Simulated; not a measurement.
# One shape, several levels: quartet CH5GeS

Wanted: a comparison of 6 runs (UHF/cc-pVDZ, UB3LYP/6-31G*, U-wB97M-V/cc-pVDZ, UBLYP/cc-pVDZ, UPBE/cc-pVDZ, UMP2/cc-pVDZ) of quartet CH5GeS. 

The calculation is run with an electronic-structure code.

30 further runs of the same task are left out: 1 that didn't finish, 29 set aside as unsound or not needed. Runs told in other sessions of the task aren't counted.

## Step 1: The molecule

The species is CH5GeS (8 atoms), meant as a quartet with charge 0. As SMILES of the parent species, `[CH3][GeH][SH]`. Geometry: relaxed at PBE0-D4/def2-TZVP. This is one conformer, not always the lowest. That shape belongs to the parent species and isn't relaxed for this state.

Bond lengths: C1–Ge2 1.967 Å, Ge2–S3 2.230 Å, C1–H4 1.092 Å, C1–H5 1.090 Å, C1–H6 1.091 Å, Ge2–H7 1.552 Å, S3–H8 1.343 Å. Angles: C1–Ge2–S3 110.3°, C1–Ge2–H7 111.2°, S3–Ge2–H7 103.3°, Ge2–C1–H4 108.9°, Ge2–C1–H5 110.3°, Ge2–C1–H6 109.7°, Ge2–S3–H8 94.5°, H4–C1–H5 109.3°, H4–C1–H6 109.5°, H5–C1–H6 109.1°.

## Step 2: The energy at UHF/cc-pVDZ (run 1)

The input, in.yaml:

```yaml
crystal:
  periodic: [false, false, false]
  atoms:
    - symbol: C
      position_ang: [-0.733300, 0.635200, -0.565800]
    - symbol: Ge
      position_ang: [0.934600, -0.393300, -0.399900]
    - symbol: S
      position_ang: [1.033800, -1.391600, 1.591200]
    - symbol: H
      position_ang: [-0.786300, 1.357800, 0.251000]
    - symbol: H
      position_ang: [-1.594800, -0.030400, -0.515000]
    - symbol: H
      position_ang: [-0.745800, 1.162700, -1.520400]
    - symbol: H
      position_ang: [2.173100, 0.541200, -0.392200]
    - symbol: H
      position_ang: [-0.189100, -1.938700, 1.495000]
basis:
  gaussian: {orbitals: cc-pVDZ}
magnetization: {spin_polarized: true, initial_magnetization: 3}
hamiltonian: {xc: hf}
accuracy: high
output: {orbitals: {seedname: orbitals}}
```

The run is started by

```
$ dft run in.yaml --threads 1 --pin off --max-ram 2610MiB --events-out events.jsonl --progress --plain --runs-dir runs
```

Log:

```text
Warning: RAYON_NUM_THREADS=1 ignored (pool sized by the plan → 1); use --threads N
Functional definition: HF
  name "HF"
  exchange = exact_x
  correlation = 0
1953 factors; integrals over basis functions are off by at most 4.5e-9 eV
mean field evaluation 1: about -68389.4615 eV, gradient 2.0e1 eV
mean field evaluation 2: about -68389.5193 eV, gradient 2.0e1 eV
mean field evaluation 4: about -68393.2202 eV, gradient 3.2e0 eV
mean field evaluation 8: about -68393.8542 eV, gradient 4.7e-1 eV
mean field evaluation 16: about -68393.8805 eV, gradient 3.6e-7 eV
mean field evaluation 32: about -68393.7770 eV, gradient 2.3e-1 eV
mean field evaluation 64: about -68393.9838 eV, gradient 4.3e-1 eV
mean field evaluation 96: about -68393.7955 eV, gradient 7.6e-1 eV
mean field evaluation 128: about -68392.4317 eV, gradient 5.0e-1 eV
mean field evaluation 160: about -68393.7944 eV, gradient 8.9e-1 eV
mean field evaluation 192: about -68392.7134 eV, gradient 9.5e-1 eV
mean field evaluation 224: about -68393.7834 eV, gradient 1.6e0 eV
mean field evaluation 256: about -68393.8428 eV, gradient 3.8e-1 eV
mean field evaluation 288: about -68393.8805 eV, gradient 1.6e-3 eV
mean field evaluation 320: about -68393.8805 eV, gradient 6.7e-8 eV
mean field -68394.08748035 eV, -2513.4363557254 hartree, gradient 3.6e-8 eV, S^2 3.766578; 5 other end points of the search recorded, 0 dependent functions left out
reference -68394.08748035 eV, -2513.4363557254 hartree; 31, 28 occupied and 53, 56 virtual orbitals, 1953 factors
Total energy: -68394.08748035 eV, -2513.4363557254 hartree
```

Wall time 22 s (1 thread of Arm Neoverse V1, shared host); peak memory 0.5 GiB.

## Step 3: The energy at UB3LYP/6-31G(d) (Cartesian functions) (run 2)

The input, run.yaml:

```yaml
crystal:
  periodic: [false, false, false]
  atoms:
    - symbol: C
      position_ang: [-0.733300, 0.635200, -0.565800]
    - symbol: Ge
      position_ang: [0.934600, -0.393300, -0.399900]
    - symbol: S
      position_ang: [1.033800, -1.391600, 1.591200]
    - symbol: H
      position_ang: [-0.786300, 1.357800, 0.251000]
    - symbol: H
      position_ang: [-1.594800, -0.030400, -0.515000]
    - symbol: H
      position_ang: [-0.745800, 1.162700, -1.520400]
    - symbol: H
      position_ang: [2.173100, 0.541200, -0.392200]
    - symbol: H
      position_ang: [-0.189100, -1.938700, 1.495000]
basis:
  gaussian:
    orbitals: "6-31G*"
total_charge: 0
output: {orbitals: {seedname: orbitals}}
magnetization:
  spin_polarized: true
  initial_magnetization: 3
accuracy: high
hamiltonian:
  xc: {name: B3LYP}
```

The run is started by

```
$ dft run run.yaml --threads 1 --pin off --max-ram 2610MiB --events-out events.jsonl --progress --plain --runs-dir runs
```

Log:

```text
Warning: RAYON_NUM_THREADS=1 ignored (pool sized by the plan → 1); use --threads N
Functional definition: B3LYP
  name "B3LYP"
  parameter a0 = 0.2
  parameter ax = 0.72
  parameter ac = 0.81
  exchange = (1 - a0 - ax)*slater_x + ax*b88_x + a0*exact_x
  correlation = (1 - ac)*vwn_rpa_c + ac*lyp_c
1644 factors; integrals over basis functions are off by at most 4.4e-9 eV
mean field evaluation 1: about -68453.7047 eV, gradient 3.3e1 eV
mean field evaluation 2: about -68433.6675 eV, gradient 5.6e1 eV
mean field evaluation 4: about -68459.1936 eV, gradient 3.6e0 eV
mean field evaluation 8: about -68459.4456 eV, gradient 6.4e-1 eV
mean field evaluation 16: about -68459.4795 eV, gradient 2.5e-1 eV
mean field evaluation 32: about -68459.4332 eV, gradient 1.7e-1 eV
mean field evaluation 64: about -68459.4593 eV, gradient 1.9e0 eV
mean field -68459.51701352 eV, -2515.8408467197 hartree, gradient 4.2e-8 eV, S^2 3.753618; 10 other end points of the search recorded, 0 dependent functions left out
reference -68459.51705232 eV, -2515.8408481456 hartree; 31, 28 occupied and 48, 51 virtual orbitals, 1644 factors
Total energy: -68459.51705232 eV, -2515.8408481456 hartree
```

It took 42 s on 1 thread of Arm Neoverse V1, shared host; peak memory 0.39 GiB.

Runs 3 to 5 aren't shown in full; the table further down has their settings and results.

## Step 4: A single-point energy at UMP2/cc-pVDZ (run 6)

The input, job.yaml:

```yaml
basis:
  gaussian: {orbitals: cc-pVDZ}
crystal:
  periodic: [false, false, false]
  atoms:
    - {symbol: C, position_ang: [-0.733300, 0.635200, -0.565800]}
    - {symbol: Ge, position_ang: [0.934600, -0.393300, -0.399900]}
    - {symbol: S, position_ang: [1.033800, -1.391600, 1.591200]}
    - {symbol: H, position_ang: [-0.786300, 1.357800, 0.251000]}
    - {symbol: H, position_ang: [-1.594800, -0.030400, -0.515000]}
    - {symbol: H, position_ang: [-0.745800, 1.162700, -1.520400]}
    - {symbol: H, position_ang: [2.173100, 0.541200, -0.392200]}
    - {symbol: H, position_ang: [-0.189100, -1.938700, 1.495000]}
magnetization: {spin_polarized: true, initial_magnetization: 3}
correlation: {method: mp2, frozen_orbitals: {C: 1, Ge: 9, H: 0, S: 5}}
accuracy: high
```

The run is started by

```
$ dft run job.yaml --threads 1 --pin off --max-ram 2610MiB --events-out events.jsonl --progress --plain --runs-dir runs
```

Log:

```text
Warning: RAYON_NUM_THREADS=1 ignored (pool sized by the plan → 1); use --threads N
[... 4 set-up lines as earlier in the session ...]
1953 factors; integrals over basis functions are off by at most 4.5e-9 eV
mean field evaluation 1: about -68389.4615 eV, gradient 2.0e1 eV
mean field evaluation 2: about -68389.5193 eV, gradient 2.0e1 eV
mean field evaluation 4: about -68393.2202 eV, gradient 3.2e0 eV
mean field evaluation 8: about -68393.8542 eV, gradient 4.7e-1 eV
mean field evaluation 16: about -68393.8805 eV, gradient 3.6e-7 eV
mean field evaluation 32: about -68393.8802 eV, gradient 1.0e-1 eV
mean field evaluation 64: about -68392.0572 eV, gradient 3.1e0 eV
mean field evaluation 96: about -68394.0858 eV, gradient 3.8e-1 eV
mean field -68394.08748035 eV, -2513.4363557254 hartree, gradient 2.2e-8 eV, S^2 3.766578; 13 other end points of the search recorded, 0 dependent functions left out
15 core orbitals not correlated: weight in the atoms' cores, before any rotation towards them, 1.000 or more for the frozen orbitals, at most 0.000 for the correlated occupied ones
reference -68394.08748035 eV, -2513.4363557254 hartree; 16, 13 occupied and 53, 56 virtual orbitals, 1953 factors
second order -9.79917280 eV of doubles, -0.00000000 eV of singles
Total energy: -68403.88665315 eV, -2513.7964686836 hartree
```

Run time: 17 s. Hardware: 1 thread of Arm Neoverse V1, shared host; peak memory 0.49 GiB.

## Step 5: All runs side by side

| run | level | Cartesian functions | frozen core orbitals | energy (Eh) | HOMO energy (eV) | ⟨S²⟩ | wall time |
| --- | --- | --- | --- | --- | --- | --- | --- |
| 1 | UHF/cc-pVDZ | no | – | -2513.436356 | -3.63 | 3.767 | 22 s |
| 2 | UB3LYP/6-31G* (Cartesian functions) | yes | – | -2515.840848 | -1.58 | 3.754 | 42 s |
| 3 | U-wB97M-V/cc-pVDZ | no | – | -2515.861428 | -3.31 | 3.753 | 4.3 min |
| 4 | UBLYP/cc-pVDZ | no | – | -2516.063559 | -0.76 | 3.752 | 26 s |
| 5 | UPBE/cc-pVDZ | no | – | -2515.498686 | -1.01 | 3.753 | 25 s |
| 6 | UMP2/cc-pVDZ | no | 15 | -2513.796469 | – | 3.767 | 17 s |

## Step 6: Outcome

```
                                           quantity           value
                                run 6: total energy  -2513.79647 Eh
run 6: correlation energy (15 core orbitals frozen)      -360.1 mEh
           run 6: ⟨S²⟩ of the reference determinant           3.767
```

**Reading.** Totals of different functionals can't be ranked against each other. All runs together took 6.5 min, the longest 4.3 min.
